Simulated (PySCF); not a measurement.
# H₃NO₃W: NMR shieldings, spin-spin couplings, relativistic core levels, part 2 of 2

PySCF 2.14.0. Atoms count from 0.

### 7 NMR shieldings: PBE0/pcJ-1 W:dyall-v2z, non-relativistic

The job: settings as JSON, then the geometry in Å.

```
{"job": {"kind": "hnmr", "xc": "PBE0", "basis": {"default": "pcJ-1", "W": "dyall-v2z"}, "rel": "nr"}, "charge": 0, "multiplicity": 1}
W      0.014926    -0.011248    -0.084856
N      0.051438     0.024759     1.578520
O      1.782511     0.392862    -0.631043
H      2.496795     0.573813    -0.010735
O     -1.247818     1.309246    -0.582569
H     -1.729801     1.845354     0.056034
O     -0.518527    -1.772196    -0.533605
H     -0.711294    -2.448261     0.124544
```

With the program's defaults for keys left out, this is: PBE0/pcJ-1 W:dyall-v2z GIAO NMR shielding, non-relativistic, Gaussian nuclei, gas phase.

What it wrote:

```text
non-relativistic SCF
coarse grid: 37016 points
cycle   1  E = -15569.0217533886  dE = -2.113e+03  |g| = 2.773e+01  |ddm| = 6.670e+00
cycle   2  E = -15552.2514354529  dE =  1.677e+01  |g| = 1.913e+01  |ddm| = 7.528e+00
cycle   3  E = -15375.2407104327  dE =  1.770e+02  |g| = 3.603e+01  |ddm| = 2.852e+01
cycle   4  E = -15570.6461495784  dE = -1.954e+02  |g| = 6.259e+00  |ddm| = 2.743e+01
cycle   5  E = -15557.1588101723  dE =  1.349e+01  |g| = 8.797e+00  |ddm| = 5.394e+00
cycle   6  E = -15571.8261395791  dE = -1.467e+01  |g| = 3.033e+00  |ddm| = 4.619e+00
cycle   7  E = -15572.1164927951  dE = -2.904e-01  |g| = 2.554e+00  |ddm| = 1.644e+00
cycle   8  E = -15572.9823514788  dE = -8.659e-01  |g| = 1.099e+00  |ddm| = 1.237e+00
cycle   9  E = -15573.0078399921  dE = -2.549e-02  |g| = 6.346e-01  |ddm| = 5.956e-01
cycle  10  E = -15573.0677103425  dE = -5.987e-02  |g| = 2.231e-01  |ddm| = 3.165e-01
cycle  11  E = -15573.0731266311  dE = -5.416e-03  |g| = 7.517e-02  |ddm| = 1.161e-01
cycle  12  E = -15573.0742379590  dE = -1.111e-03  |g| = 1.064e-02  |ddm| = 4.028e-02
cycle  13  E = -15573.0742587432  dE = -2.078e-05  |g| = 2.499e-03  |ddm| = 6.448e-03
cycle  14  E = -15573.0742596885  dE = -9.452e-07  |g| = 4.399e-04  |ddm| = 1.917e-03
final grid: 76328 points
cycle  15  E = -15573.0742616534  dE = -6.218e-08  |g| = 2.254e-03  |ddm| = 9.971e-04
cycle  16  E = -15573.0742603594  dE =  1.294e-06  |g| = 3.096e-03  |ddm| = 1.900e-03
cycle  17  E = -15573.0742609418  dE = -5.824e-07  |g| = 2.372e-03  |ddm| = 2.334e-03
cycle  18  E = -15573.0742616621  dE = -7.203e-07  |g| = 8.966e-04  |ddm| = 1.278e-03
cycle  19  E = -15573.0742618158  dE = -1.538e-07  |g| = 1.045e-04  |ddm| = 4.791e-04
cycle  20  E = -15573.0742618177  dE = -1.877e-09  |g| = 6.339e-06  |ddm| = 6.177e-05
converged SCF energy = -15573.0742618177
check of the scalar solution
cycle   1  E = -15573.0742618178  dE = -1.557e+04  |FDS-SDF| = 6.339e-06
cycle   2  E = -15573.0742618177  dE =  4.729e-11  |FDS-SDF| = 1.140e-05
converged, E = -15573.0742618177

Field gradients (au) and densities at the nuclei (bohr^-3)
atom        Vxx        Vyy        Vzz        centre      nuclear mean
  0 W     -0.7574    -0.8063     1.5636     286046.406     284408.417
  1 N      0.3267     0.3282    -0.6549        204.344        204.338
  2 O     -0.5595    -0.6278     1.1873        308.352        308.340
  3 H     -0.2268    -0.2363     0.4630          0.452          0.452
  4 O     -0.5622    -0.6260     1.1882        308.351        308.338
  5 H     -0.2270    -0.2364     0.4634          0.452          0.452
  6 O     -0.5601    -0.6274     1.1876        308.352        308.339
  7 H     -0.2271    -0.2366     0.4636          0.452          0.452

Core orbital energies (eV)
atom   shell        mean    spread
  0 W  1s       -63881.528   0.000
  0 W  2s       -10535.208   0.000
  0 W  3s        -2419.870   0.000
  0 W  4s         -493.042   0.000
  0 W  5s          -69.105   0.000
  0 W  2p       -10094.837   0.032
  0 W  3p        -2215.441   0.033
  0 W  4p         -407.179   0.080
  0 W  5p          -43.852   0.202
  0 W  3d        -1835.414   0.019
  0 W  4d         -250.846   0.057
  0 W  4f          -46.065   0.086

Shielding tensors (ppm)
atom      isotropic    diamagn.    paramagn.     s11        s22        s33       span
  0 W       275.32     8725.69    -8450.37     -70.53     -65.25     961.75    1032.28
  1 N      -653.36      339.95     -993.31   -1056.29   -1053.89     150.09    1206.38
  2 O        82.91      393.37     -310.46    -272.89     181.93     339.68     612.57
  3 H        22.31       30.08       -7.78      18.52      23.33      25.07       6.55
  4 O        82.70      393.43     -310.74    -273.09     182.06     339.12     612.21
  5 H        22.30       30.13       -7.82      18.51      23.34      25.06       6.54
  6 O        83.07      393.38     -310.31    -272.53     182.07     339.68     612.21
  7 H        22.32       30.10       -7.79      18.53      23.34      25.08       6.55
```

Run time: 97 s. Hardware: 1 thread of Intel Xeon Platinum 8559C, shared host; peak memory 1.5 GiB.

### 8 Spin-spin couplings: PBE0/pcJ-1 W:dyall-v2z, non-relativistic

The job, as its differences from that of step 7:

```diff
@@ -1,2 +1,2 @@
-{"job": {"kind": "hnmr", "xc": "PBE0", "basis": {"default": "pcJ-1", "W": "dyall-v2z"}, "rel": "nr"}, "charge": 0, "multiplicity": 1}
+{"job": {"kind": "hj", "xc": "PBE0", "basis": {"default": "pcJ-1", "W": "dyall-v2z"}, "rel": "nr", "atoms": [0]}, "charge": 0, "multiplicity": 1}
 W      0.014926    -0.011248    -0.084856
```

With the program's defaults for keys left out, this is: PBE0/pcJ-1 W:dyall-v2z indirect spin-spin coupling, non-relativistic, Gaussian nuclei, gas phase.

What it wrote:

```text
non-relativistic SCF
coarse grid: 37016 points
cycle   1  E = -15569.0217533886  dE = -2.113e+03  |g| = 2.773e+01  |ddm| = 6.670e+00
cycle   2  E = -15552.2514354529  dE =  1.677e+01  |g| = 1.913e+01  |ddm| = 7.528e+00
cycle   3  E = -15375.2407104327  dE =  1.770e+02  |g| = 3.603e+01  |ddm| = 2.852e+01
cycle   4  E = -15570.6461495784  dE = -1.954e+02  |g| = 6.259e+00  |ddm| = 2.743e+01
cycle   5  E = -15557.1588101723  dE =  1.349e+01  |g| = 8.797e+00  |ddm| = 5.394e+00
cycle   6  E = -15571.8261395791  dE = -1.467e+01  |g| = 3.033e+00  |ddm| = 4.619e+00
cycle   7  E = -15572.1164927951  dE = -2.904e-01  |g| = 2.554e+00  |ddm| = 1.644e+00
cycle   8  E = -15572.9823514788  dE = -8.659e-01  |g| = 1.099e+00  |ddm| = 1.237e+00
cycle   9  E = -15573.0078399921  dE = -2.549e-02  |g| = 6.346e-01  |ddm| = 5.956e-01
cycle  10  E = -15573.0677103425  dE = -5.987e-02  |g| = 2.231e-01  |ddm| = 3.165e-01
cycle  11  E = -15573.0731266311  dE = -5.416e-03  |g| = 7.517e-02  |ddm| = 1.161e-01
cycle  12  E = -15573.0742379590  dE = -1.111e-03  |g| = 1.064e-02  |ddm| = 4.028e-02
cycle  13  E = -15573.0742587432  dE = -2.078e-05  |g| = 2.499e-03  |ddm| = 6.448e-03
cycle  14  E = -15573.0742596885  dE = -9.452e-07  |g| = 4.399e-04  |ddm| = 1.917e-03
final grid: 76328 points
cycle  15  E = -15573.0742616534  dE = -6.218e-08  |g| = 2.254e-03  |ddm| = 9.971e-04
cycle  16  E = -15573.0742603594  dE =  1.294e-06  |g| = 3.096e-03  |ddm| = 1.900e-03
cycle  17  E = -15573.0742609418  dE = -5.824e-07  |g| = 2.372e-03  |ddm| = 2.334e-03
cycle  18  E = -15573.0742616621  dE = -7.203e-07  |g| = 8.966e-04  |ddm| = 1.278e-03
cycle  19  E = -15573.0742618158  dE = -1.538e-07  |g| = 1.045e-04  |ddm| = 4.791e-04
cycle  20  E = -15573.0742618177  dE = -1.877e-09  |g| = 6.339e-06  |ddm| = 6.177e-05
converged SCF energy = -15573.0742618177
two-component SCF
cycle   1  E = -15573.0742618178  dE = -1.557e+04  |FDS-SDF| = 6.339e-06
cycle   2  E = -15573.0742618178  dE = -9.095e-12  |FDS-SDF| = 1.140e-05
converged, E = -15573.0742618178

Indirect spin-spin couplings
  i        j     bonds      J/Hz   K/1e19 T2/J   anisotropy/Hz
  0 183W    1  15N    1      -26.73      520.35       -70.8
  0 183W    2  17O    1      -49.02      713.48       -72.9
  0 183W    3   1H    2        1.13        2.24         9.7
  0 183W    4  17O    1      -48.99      713.13       -72.8
  0 183W    5   1H    2        1.21        2.39         9.7
  0 183W    6  17O    1      -49.05      713.92       -72.9
  0 183W    7   1H    2        1.16        2.30         9.7
```

It took 3.1 min on 1 thread of Intel Xeon Platinum 8559C, shared host; peak memory 1.3 GiB.

### 9 Shieldings side by side

| run | W0 | N1 | O4 | O2 | O6 | H5 | H3 | time |
| --- | --- | --- | --- | --- | --- | --- | --- | --- |
| step 3, PBE0/pcJ-1 W:dyall-v2z, spin–orbit | 4322.1 | -576.0 | 113.6 | 113.8 | 114.0 | 22.6 | 22.7 | 7.1 min |
| step 6, PBE0/pcJ-1 W:dyall-v2z, spin-free | 1078.2 | -561.9 | 114.2 | 114.4 | 114.5 | 22.9 | 22.9 | 1.7 min |
| step 7, PBE0/pcJ-1 W:dyall-v2z, non-relativistic | 275.3 | -653.4 | 82.7 | 82.9 | 83.1 | 22.3 | 22.3 | 97 s |

### 10 Results

This closing draws on all 2 parts.

| quantity | value |
| --- | --- |
| point group | C3v |
| rotational constants (main isotopes) | 3.60, 3.59, 2.81 GHz |
| energy from spin-orbit coupling (step 3, PBE0/pcJ-1 W:dyall-v2z, spin–orbit) | -11.9595 Eh |
| shieldings (step 3, PBE0/pcJ-1 W:dyall-v2z, spin–orbit) | W0 4322.1, N1 -576.0, O2 113.8, O4 113.6, O6 114.0 ppm |
| energy from spin-orbit coupling (step 4, PBE0/pcJ-1 W:dyall-v2z, spin–orbit) | -11.9595 Eh |
| largest reduced coupling (step 4, PBE0/pcJ-1 W:dyall-v2z, spin–orbit) | W0–N1: J = -50.5 Hz, K = 983·10¹⁹ T²/J |
| shieldings (step 6, PBE0/pcJ-1 W:dyall-v2z, spin-free) | W0 1078.2, N1 -561.9, O2 114.4, O4 114.2, O6 114.5 ppm |
| shieldings (step 7, PBE0/pcJ-1 W:dyall-v2z, non-relativistic) | W0 275.3, N1 -653.4, O2 82.9, O4 82.7, O6 83.1 ppm |
| largest reduced coupling (step 8, PBE0/pcJ-1 W:dyall-v2z, non-relativistic) | W0–O6: J = -49.0 Hz, K = 714·10¹⁹ T²/J |
| runs | 1 failed, 0 ended on unsound input |

What this shows: The start of the PBE0/def2-SVP relaxation was shaken at random by about 0.03 Å, so part of the energy gained, and of the first lengths quoted, undoes that. Relaxing lowered the energy by 1.029 eV in 7 steps; the close pair that moved most is O2–H3, from 1.118 to 0.963 Å. No frequency check was run at this level, so the end point may be a saddle. In step 3, N1 has the widest tensor, 1167 ppm. Couplings to heavy atoms from non-relativistic runs lack large relativistic terms. W0 moves most between the runs, by 4047 ppm; the labels say what changes from run to run.
